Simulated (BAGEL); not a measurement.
**CH6AlNO (SMILES [CH3][Al]([NH2])[OH]) at HF/STO-3G (density fitting with qzvpp-jkfit)**

What is the vertical ionisation energy of CH6AlNO at HF/STO-3G (density fitting with qzvpp-jkfit)? 

The calculation is run with BAGEL 1.2.2.

### Step 1. Starting point

CH6AlNO: 10 atoms, total charge 0, spin state singlet. As SMILES, `[CH3][Al]([NH2])[OH]`. The shape is that of a PBE0-D4/def2-TZVP optimisation. This is one conformer, not always the lowest.

Bond lengths: C1–Al2 1.941 Å, Al2–N3 1.771 Å, Al2–O4 1.701 Å, C1–H5 1.094 Å, C1–H6 1.094 Å, C1–H7 1.093 Å, N3–H8 1.007 Å, N3–H9 1.006 Å, O4–H10 0.955 Å. Some angles: C1–Al2–N3 121.8°, C1–Al2–O4 118.1°, N3–Al2–O4 120.1°, Al2–C1–H5 111.0°, Al2–C1–H6 110.9°, Al2–C1–H7 112.4°, Al2–N3–H8 123.8°, Al2–N3–H9 126.3°, Al2–O4–H10 124.7°, H5–C1–H6 106.7°.

### Step 2. The energy at HF/STO-3G (density fitting with qzvpp-jkfit)

Contents of hf.json:

```json
{ "bagel" : [

{
  "title" : "molecule",
  "basis" : "sto-3g",
  "df_basis" : "qzvpp-jkfit",
  "angstrom" : true,
  "geometry" : [
    { "atom" : "C", "xyz" : [   -1.256300,    1.059400,   -0.079900 ] },
    { "atom" : "Al", "xyz" : [    0.360100,   -0.011800,   -0.153900 ] },
    { "atom" : "N", "xyz" : [    0.497500,   -1.553400,    0.706800 ] },
    { "atom" : "O", "xyz" : [    1.665800,    0.571500,   -1.074400 ] },
    { "atom" : "H", "xyz" : [   -1.627800,    1.276900,   -1.085300 ] },
    { "atom" : "H", "xyz" : [   -1.064700,    2.023600,    0.399900 ] },
    { "atom" : "H", "xyz" : [   -2.058000,    0.565600,    0.474700 ] },
    { "atom" : "H", "xyz" : [   -0.239800,   -1.950800,    1.265800 ] },
    { "atom" : "H", "xyz" : [    1.301300,   -2.159000,    0.719500 ] },
    { "atom" : "H", "xyz" : [    2.504900,    0.126700,   -1.170100 ] }
  ]
},
{
  "title" : "hf"
},
{
  "title" : "print",
  "file" : "orbitals.molden",
  "orbitals" : true
}

]}
```

Launch:

```bash
$ BAGEL_NUM_THREADS=1 BAGEL hf.json > hf.out
```

The program printed:

```text
* using 1 threads per process

  ===============================================================
  ===============================================================

  *** Geometry ***

  { "atom" : "C", "xyz" : [     -2.374063,      2.001976,     -0.150989 ] },
  { "atom" : "Al", "xyz" : [      0.680490,     -0.022299,     -0.290829 ] },
  { "atom" : "N", "xyz" : [      0.940139,     -2.935501,      1.335658 ] },
  { "atom" : "O", "xyz" : [      3.147906,      1.079978,     -2.030322 ] },
  { "atom" : "H", "xyz" : [     -3.076096,      2.412991,     -2.050920 ] },
  { "atom" : "H", "xyz" : [     -2.011991,      3.824050,      0.755701 ] },
  { "atom" : "H", "xyz" : [     -3.889056,      1.068829,      0.897053 ] },
  { "atom" : "H", "xyz" : [     -0.453156,     -3.686478,      2.392015 ] },
  { "atom" : "H", "xyz" : [      2.459101,     -4.079919,      1.359658 ] },
  { "atom" : "H", "xyz" : [      4.733575,      0.239428,     -2.211169 ] },

  Number of auxiliary basis functions:      465

  Since a DF basis is specified, we compute 2- and 3-index integrals:
    o Being stored without compression. Storage requirement is 0.003 GB

  Number of basis functions:       30
  Number of electrons      :       40

    * METHOD: MOLECULE                             0.40

  *** RHF ***

  === Nuclear Repulsion ===
   157.8060788754

      * DIIS with orbital gradients will be used.

  === RHF iteration (sto-3g) ===
      0       -407.48191876          0.01769816           0.03
      1       -407.57236734          0.00422605           0.08
      2       -407.57752177          0.00075378           0.03
      3       -407.57778133          0.00007093           0.03
      4       -407.57778343          0.00001871           0.03
      5       -407.57778362          0.00000551           0.04
      6       -407.57778364          0.00000105           0.03
      7       -407.57778364          0.00000022           0.03
      8       -407.57778364          0.00000004           0.03
      9       -407.57778364          0.00000001           0.03
     10       -407.57778364          0.00000000           0.03
    * SCF iteration converged.

    * Permanent dipole moment:
           (   -0.155506,     0.515129,    -0.240418) a.u.

    * METHOD: HF                                   0.64

    * METHOD: PRINT                                0.00

  ===============================================================
```

Wall time 1.5 s (1 thread of Intel Xeon at 2.50GHz (Skylake/Cascade Lake), shared host).

### Step 3. The doublet cation

Contents of input.json:

```json
{ "bagel" : [

{
  "title" : "molecule",
  "basis" : "sto-3g",
  "df_basis" : "qzvpp-jkfit",
  "angstrom" : true,
  "geometry" : [
    { "atom" : "C", "xyz" : [   -1.256300,    1.059400,   -0.079900 ] },
    { "atom" : "Al", "xyz" : [    0.360100,   -0.011800,   -0.153900 ] },
    { "atom" : "N", "xyz" : [    0.497500,   -1.553400,    0.706800 ] },
    { "atom" : "O", "xyz" : [    1.665800,    0.571500,   -1.074400 ] },
    { "atom" : "H", "xyz" : [   -1.627800,    1.276900,   -1.085300 ] },
    { "atom" : "H", "xyz" : [   -1.064700,    2.023600,    0.399900 ] },
    { "atom" : "H", "xyz" : [   -2.058000,    0.565600,    0.474700 ] },
    { "atom" : "H", "xyz" : [   -0.239800,   -1.950800,    1.265800 ] },
    { "atom" : "H", "xyz" : [    1.301300,   -2.159000,    0.719500 ] },
    { "atom" : "H", "xyz" : [    2.504900,    0.126700,   -1.170100 ] }
  ]
},
{
  "title" : "uhf",
  "charge" : 1,
  "nopen" : 1
},
{
  "title" : "print",
  "file" : "orbitals.molden",
  "orbitals" : true
}

]}
```

Launch:

```bash
$ BAGEL_NUM_THREADS=1 BAGEL input.json > input.out
```

The program printed:

```text
* using 1 threads per process

  ===============================================================
  ===============================================================

  *** Geometry ***

  { "atom" : "C", "xyz" : [     -2.374063,      2.001976,     -0.150989 ] },
  { "atom" : "Al", "xyz" : [      0.680490,     -0.022299,     -0.290829 ] },
  { "atom" : "N", "xyz" : [      0.940139,     -2.935501,      1.335658 ] },
  { "atom" : "O", "xyz" : [      3.147906,      1.079978,     -2.030322 ] },
  { "atom" : "H", "xyz" : [     -3.076096,      2.412991,     -2.050920 ] },
  { "atom" : "H", "xyz" : [     -2.011991,      3.824050,      0.755701 ] },
  { "atom" : "H", "xyz" : [     -3.889056,      1.068829,      0.897053 ] },
  { "atom" : "H", "xyz" : [     -0.453156,     -3.686478,      2.392015 ] },
  { "atom" : "H", "xyz" : [      2.459101,     -4.079919,      1.359658 ] },
  { "atom" : "H", "xyz" : [      4.733575,      0.239428,     -2.211169 ] },

  Number of auxiliary basis functions:      465

  Since a DF basis is specified, we compute 2- and 3-index integrals:
    o Being stored without compression. Storage requirement is 0.003 GB

  Number of basis functions:       30
  Number of electrons      :       40

    * METHOD: MOLECULE                             0.40

  *** Open-shell HF ***

  === Nuclear Repulsion ===
   157.8060788754

      * DIIS with orbital gradients will be used.

  === UHF iteration (sto-3g) ===
      0       -407.27245567          0.03643252           0.05
      1       -407.36516792          0.01567558           0.05
      2       -407.38147330          0.00621558           0.08
      3       -407.38427973          0.00095089           0.07
      4       -407.38466115          0.00025069           0.05
      5       -407.38471777          0.00009848           0.05
      6       -407.38473206          0.00001572           0.06
      7       -407.38473295          0.00000488           0.07
      8       -407.38473321          0.00000195           0.06
      9       -407.38473328          0.00000103           0.06
     10       -407.38473332          0.00000035           0.07
     11       -407.38473332          0.00000014           0.06
     12       -407.38473332          0.00000007           0.06
     13       -407.38473332          0.00000004           0.06
     14       -407.38473332          0.00000001           0.06
     15       -407.38473332          0.00000001           0.06
    * SCF iteration converged.

    * S^2 (UHF) is 0.7594

    * Permanent dipole moment:
           (   -0.430904,     2.767741,    -1.464662) a.u.

    * METHOD: UHF                                  1.17

    * METHOD: PRINT                                0.00

  ===============================================================
```

Run time: 2.1 s. Hardware: 1 thread of Intel Xeon at 2.50GHz (Skylake/Cascade Lake), shared host.

### Step 4. Results

At HF/STO-3G (density fitting with qzvpp-jkfit):

```
                                          quantity          value
                     singlet CH6AlNO: total energy  -407.57778 Eh
                    singlet CH6AlNO: dipole moment         1.50 D
                      singlet CH6AlNO: HOMO energy       -7.67 eV
                      singlet CH6AlNO: LUMO energy       10.54 eV
                    singlet CH6AlNO: HOMO–LUMO gap       18.20 eV
                      doublet cation: total energy  -407.38473 Eh
                              doublet cation: ⟨S²⟩          0.759
vertical ionisation energy (to the doublet cation)       5.253 eV
```

In words: The vertical ionisation energy comes to 5.25 eV (121 kcal/mol). −ε(HOMO) before ionisation, 7.67 eV, is 2.41 eV above this ionisation energy. In a minimal basis such a difference can be off by several eV, whatever the method.
